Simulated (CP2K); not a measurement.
# CH4F2O3Si (SMILES OC(F)[Si](O)(O)F) at GFN2-xTB

What is the vertical ionisation energy of CH4F2O3Si at GFN2-xTB? 

The results are computed with CP2K 2026.2.

5 further runs of the same task are left out: 1 that didn't finish, 4 set aside as unsound or not needed.

**1. The system as given**

CH4F2O3Si: 11 atoms, total charge 0, spin state singlet. SMILES: `OC(F)[Si](O)(O)F`. Geometry: a rough force-field guess. This is one conformer, not always the lowest.

Bond lengths: O1–C2 1.432 Å, C2–F3 1.378 Å, C2–Si4 1.941 Å, Si4–O5 1.598 Å, Si4–O6 1.627 Å, Si4–F7 1.633 Å, O1–H8 1.000 Å, C2–H9 1.126 Å, O5–H10 0.936 Å, O6–H11 0.983 Å. Some angles: O1–C2–F3 105.9°, O1–C2–Si4 119.0°, F3–C2–Si4 110.0°, C2–Si4–O5 116.9°, C2–Si4–O6 113.0°, C2–Si4–F7 105.5°, O5–Si4–O6 110.3°, O5–Si4–F7 105.9°, O6–Si4–F7 103.9°, O1–C2–H9 106.2°.

**2. Energy and forces at GFN2-xTB**

mol.inp

```
&GLOBAL
  PROJECT mol
  RUN_TYPE ENERGY_FORCE
  PRINT_LEVEL MEDIUM
&END GLOBAL
&FORCE_EVAL
  METHOD QS
  &DFT
    &QS
      METHOD XTB
      EPS_DEFAULT 1.0E-10
      &XTB
        GFN_TYPE TBLITE
        &TBLITE
          METHOD GFN2
        &END TBLITE
        CHECK_ATOMIC_CHARGES F
      &END XTB
    &END QS
    &POISSON
      PERIODIC NONE
      POISSON_SOLVER ANALYTIC
    &END POISSON
    &SCF
      SCF_GUESS ATOMIC
      EPS_SCF 1.0E-07
      MAX_SCF 150
      ADDED_MOS 8
      &DIAGONALIZATION
        ALGORITHM STANDARD
      &END DIAGONALIZATION
      &MIXING
        METHOD DIRECT_P_MIXING
        ALPHA 0.4
      &END MIXING
      &SMEAR ON
        METHOD FERMI_DIRAC
        ELECTRONIC_TEMPERATURE [K] 300
      &END SMEAR
    &END SCF
    &PRINT
      &MOMENTS
        PERIODIC F
        REFERENCE COM
        MAX_MOMENT 1
      &END MOMENTS
      &MO ON
        ENERGIES T
        OCCUPATION_NUMBERS T
        NDIGITS 6
        &EACH
          QS_SCF 0
        &END EACH
        ADD_LAST NUMERIC
      &END MO
      &HIRSHFELD OFF
      &END HIRSHFELD
    &END PRINT
  &END DFT
  &SUBSYS
    &CELL
      ABC 15.9 15.5 15.5
      PERIODIC NONE
    &END CELL
    &COORD
      O      6.868600     6.165550     8.665950
      C      7.668700     7.352150     8.702750
      F      6.844200     8.347750     9.180850
      Si     8.549600     7.942250     7.077450
      O      9.581000     9.155450     7.212750
      O      9.220900     6.720850     6.237050
      F      7.353800     8.478950     6.103450
      H      6.019300     6.565750     9.008950
      H      8.455500     7.175250     9.487950
      H      9.880700     9.516950     6.402650
      H      8.611700     5.983050     6.012050
    &END COORD
  &END SUBSYS
  &PRINT
    &FORCES ON
    &END FORCES
  &END PRINT
&END FORCE_EVAL
```

Command:

```console
OMP_NUM_THREADS=1 cp2k.psmp -i mol.inp > mol.out 2>&1
```

The program printed:

```text
CP2K| version string:                                       CP2K version 2026.2
 CP2K| Input file name                                                   mol.inp

 GLOBAL| Basis set file name                                           BASIS_SET
 GLOBAL| Potential file name                                           POTENTIAL
 GLOBAL| Coordinate file name                                      __STD_INPUT__
 GLOBAL| Method name                                                        CP2K
 GLOBAL| Project name                                                        mol
 GLOBAL| Run type                                                   ENERGY_FORCE
 GLOBAL| FFT library                                                       FFTW3
 GLOBAL| Diagonalization library                                       ScaLAPACK
 GLOBAL| Global print level                                               MEDIUM
 GLOBAL| Total number of message passing processes                             1
 GLOBAL| Number of threads for this process                                    1
 GLOBAL| CPU model name                                                  UNKNOWN

 CELL| Volume [angstrom^3]:                                          3819.975000
 CELL| Vector a [angstrom]:      15.900     0.000     0.000   |a| =    15.900000
 CELL| Vector b [angstrom]:       0.000    15.500     0.000   |b| =    15.500000
 CELL| Vector c [angstrom]:       0.000     0.000    15.500   |c| =    15.500000
 CELL| Angle (b,c), alpha [degree]:                                    90.000000
 CELL| Angle (a,c), beta  [degree]:                                    90.000000
 CELL| Angle (a,b), gamma [degree]:                                    90.000000
 CELL| Numerically orthorhombic:                                             YES
 CELL| Periodicity                                                          NONE

 GENERATE|  Preliminary Number of Bonds generated:                             0
 GENERATE|  Achieved consistency in connectivity generation.

                  #####   #####        #     #   #     #       #
                 #     # #     #      #    ##### #     #   # #####  ####
                 #     # #           #       #   ###   #       #   #    #
                 #     #  #####     #        #   #  #  #   #   #   ######
                 #   # #       #   #         #   #   # #   #   #   #
                 #    #  #     #  #          #   #  #  # # #   #    #   #
                  #### #  #####  #           #   ###   ##  #   #     ###

                                   GFN2-xTB
                                 Version 0.0

 xTB| Parameter file                                             xTB1_parameters
 xTB| Basis expansion STO-NG                                                   6
 xTB| Basis expansion STO-NG for Hydrogen                                      4
 xTB| Repulsive pair potential accuracy                               0.1000E-09
 xTB| Repulsive enhancement factor                                      0.000000
 xTB| Halogen interaction potential                                            T
 xTB| Halogen interaction potential cutoff radius                         20.000
 xTB| Nonbonded interactions                                                   F
 xTB| vdW potential type:                                              DFTD3(BJ)
 xTB| D3 Dispersion: Parameter                                         dftd3.dat
 xTB| Huckel constants ks kp kd                        1.850     2.250     2.000
 xTB| Huckel constants ksp k2sh                                  2.080     2.850
 xTB| Mataga-Nishimoto exponent                                            2.000
 xTB| Repulsion potential exponent                                         1.500
 xTB| Coordination number scaling kcn(s) kcn(p) kc     0.006    -0.003    -0.005
 xTB| Electronegativity scaling                                           -0.007
 xTB| Halogen potential scaling kxr kx2                          1.300     0.440
 xTB| SCC mixer:                                                       AUTO
 xTB| tblite accuracy:                                                 1.000E+00
 xTB| tblite SCC mixer damping:                                            0.400
 xTB| tblite SCC mixer iterations:                                           250
 xTB| tblite SCC mixer memory:                                               250
 xTB| tblite SCC mixer solver:                                         GVD
 xTB| tblite SCC mixer omega0:                                         1.000E-02
 xTB| tblite SCC mixer min weight:                                     1.000E+00
 xTB| tblite SCC mixer max weight:                                     1.000E+05
 xTB| tblite SCC mixer weight factor:                                  1.000E-02

 ATOMIC KIND INFORMATION

  1. Atomic kind: O                                     Number of atoms:       3

     Orbital Basis Set                                                 O _STO-4G

       Number of orbital shell sets:                                           2
       Number of orbital shells:                                               2
       Number of primitive Cartesian functions:                                8
       Number of Cartesian basis functions:                                    4
       Number of spherical basis functions:                                    4
       Norm type:                                                              3

     AE Potential information for                                         Oxygen
       Gaussian exponent of the core charge distribution:               3.753049
       Electronic configuration (s p d ...):                       2   4   0   0

[... 120 lines left out ...]
 Extrapolation method: initial_guess

 Number of electrons:                                                         44
 Number of occupied orbitals:                                                 22
 Number of molecular orbitals:                                                37

 Number of orbital functions:                                                 37
 Number of independent orbital functions:                                     37

 SCF WAVEFUNCTION OPTIMIZATION

  Step     Update method      Time    Convergence         Total energy    Change
  ------------------------------------------------------------------------------
     1 TBLite/Diag 0.40E+00    0.0     1.29013759       -21.7095528512 -2.17E+01
     2 TBLite/Diag 0.40E+00    0.0     1.52039202       -25.7192180087 -4.01E+00
     3 TBLite/Diag 0.40E+00    0.0     0.51860020       -27.4876896881 -1.77E+00
     4 TBLite/Diag 0.40E+00    0.0     0.15683702       -27.6807220924 -1.93E-01
     5 TBLite/Diag 0.40E+00    0.0     0.01801630       -27.6924746062 -1.18E-02
     6 TBLite/Diag 0.40E+00    0.0     0.02870365       -27.7035395882 -1.11E-02
     7 TBLite/Diag 0.40E+00    0.0     0.03027190       -27.7077583754 -4.22E-03
     8 TBLite/Diag 0.40E+00    0.0     0.00258773       -27.7077189535  3.94E-05
     9 TBLite/Diag 0.40E+00    0.0     0.00455942       -27.7077562095 -3.73E-05
    10 TBLite/Diag 0.40E+00    0.0     0.00138828       -27.7077662345 -1.00E-05
    11 TBLite/Diag 0.40E+00    0.0     0.00026430       -27.7077663696 -1.35E-07
    12 TBLite/Diag 0.40E+00    0.0     0.00006111       -27.7077663956 -2.60E-08
    13 TBLite/Diag 0.40E+00    0.0     0.00001993       -27.7077663977 -2.09E-09
    14 TBLite/Diag 0.40E+00    0.0     0.00000702       -27.7077663976  1.26E-10
    15 TBLite/Diag 0.40E+00    0.0     0.00000639       -27.7077663977 -1.46E-10
    16 TBLite/Diag 0.40E+00    0.0     0.00000073       -27.7077663977 -1.28E-12
    17 TBLite/Diag 0.40E+00    0.0     0.00000016       -27.7077663977 -2.13E-14
    18 TBLite/Diag 0.40E+00    0.0     0.00000006       -27.7077663977 -3.20E-14

  *** SCF run converged in    18 steps ***

  Core Hamiltonian energy:                                    -27.92230339147848
  Repulsive potential energy:                                   0.12066747596060
  Electrostatic energy:                                         0.10032311874195
  Self-consistent dispersion energy:                           -0.00646317701163
  Non-self consistent dispersion energy:                        0.00000957605151
  Correction for halogen bonding:                               0.00000000000000
  Electronic entropic energy:                                  -0.00000000000000
  Fermi energy:                                                -0.20290975867649

  Total energy:                                               -27.70776639773604
  Total energy (extrapolated to T->0):                        -27.70776639773604

 MULLIKEN POPULATION ANALYSIS

  # Atom   Element   Kind        Atomic population                    Net charge
       1     O          1                 6.460832                     -0.460832
       5     O          1                 6.430399                     -0.430399
       6     O          1                 6.450664                     -0.450664
[... 7 lines of this table left out ...]
      11     H          5                 0.662439                      0.337561
 # Total charge                          44.000000                     -0.000000

 TB_DIPOLE| Dipole type                                             non-periodic
 TB_DIPOLE| Ref. Point [Bohr]      15.18930973      14.71397541      14.21289272
 TB_DIPOLE| Moment [a.u.]           0.58368354      -0.21200660      -0.54563989
 TB_DIPOLE| Moment [Debye]          1.48357544      -0.53886698      -1.38687814
 TB_DIPOLE| Derivative [a.u.]       0.00000000       0.00000000       0.00000000

 MO| EIGENVALUES AND OCCUPATION NUMBERS
 MO|
 MO|  Index      Eigenvalue [a.u.]        Eigenvalue [eV]             Occupation
 MO|      1              -0.878977             -23.918189               2.000000
 MO|      2              -0.824850             -22.445296               2.000000
 MO|      3              -0.761095             -20.710458               2.000000
[... 33 lines of this table left out ...]
 MO|     37               0.886766              24.130125               0.000000
 MO| Sum:                                                              44.000000
 MO| E(Fermi):           -0.202910 a.u.         -5.521455 eV
 MO| Band gap:            0.243801 a.u.          6.634173 eV

 ENERGY| Total FORCE_EVAL ( QS ) energy [hartree]            -27.707766397736044

 FORCES| Atomic forces [hartree/bohr]
 FORCES|   Atom     x               y               z               |f|
 FORCES|      1 -1.12402716E-02  3.79003862E-02  1.24784566E-03   3.95517395E-02
 FORCES|      2  1.28920220E-02 -1.02536943E-02  1.22190496E-02   2.05096965E-02
 FORCES|      3  5.38521950E-03  1.76135292E-03  4.81595501E-04   5.68637736E-03
[... 8 lines of this table left out ...]
 FORCES| Sum    -3.22658567E-16  2.98372438E-16  7.06899816E-17
 FORCES| Total atomic force                                       4.45119912E-16

 MEMORY| Estimated peak process memory [MiB]                                 140

 -------------------------------------------------------------------------------
 ----                             MULTIGRID INFO                            ----
 -------------------------------------------------------------------------------
 total grid count     :          1482              cutoff [a.u.]            1.00

 -------------------------------------------------------------------------------
 -                                                                             -
 -                                T I M I N G                                  -
 -                                                                             -
 -------------------------------------------------------------------------------
 SUBROUTINE                       CALLS  ASD         SELF TIME        TOTAL TIME
                                MAXIMUM       AVERAGE  MAXIMUM  AVERAGE  MAXIMUM
 CP2K                                 1  1.0    0.003    0.003    0.056    0.056
 qs_forces                            1  2.0    0.000    0.000    0.049    0.049
 qs_energies                          1  3.0    0.000    0.000    0.045    0.045
 scf_env_do_scf                       1  4.0    0.000    0.000    0.040    0.040
 scf_env_do_scf_inner_loop           18  5.0    0.005    0.005    0.040    0.040
 qs_scf_new_mos                      18  6.0    0.000    0.000    0.026    0.026
 cp_dbcsr_plus_fm_fm_t               20  7.9    0.000    0.000    0.014    0.014
 calculate_dm_sparse                 19  7.0    0.000    0.000    0.013    0.013
 dbcsr_multiply_generic              20  8.9    0.001    0.001    0.010    0.010
 rebuild_ks_matrix                   19  6.8    0.000    0.000    0.008    0.008
 build_tblite_ks_matrix              19  7.8    0.008    0.008    0.008    0.008
 qs_ks_update_qs_env                 18  6.0    0.000    0.000    0.007    0.007
 copy_dbcsr_to_fm                    37  7.4    0.000    0.000    0.005    0.005
 eigensolver                         19  7.0    0.001    0.001    0.005    0.005
 make_m2s                            40  9.9    0.000    0.000    0.005    0.005
 -------------------------------------------------------------------------------

 -------------------------------------------------------------------------------
```

Wall time 0.3 s (1 thread of Arm Neoverse V1, shared host).

(Part 1 of 2 ends here.)
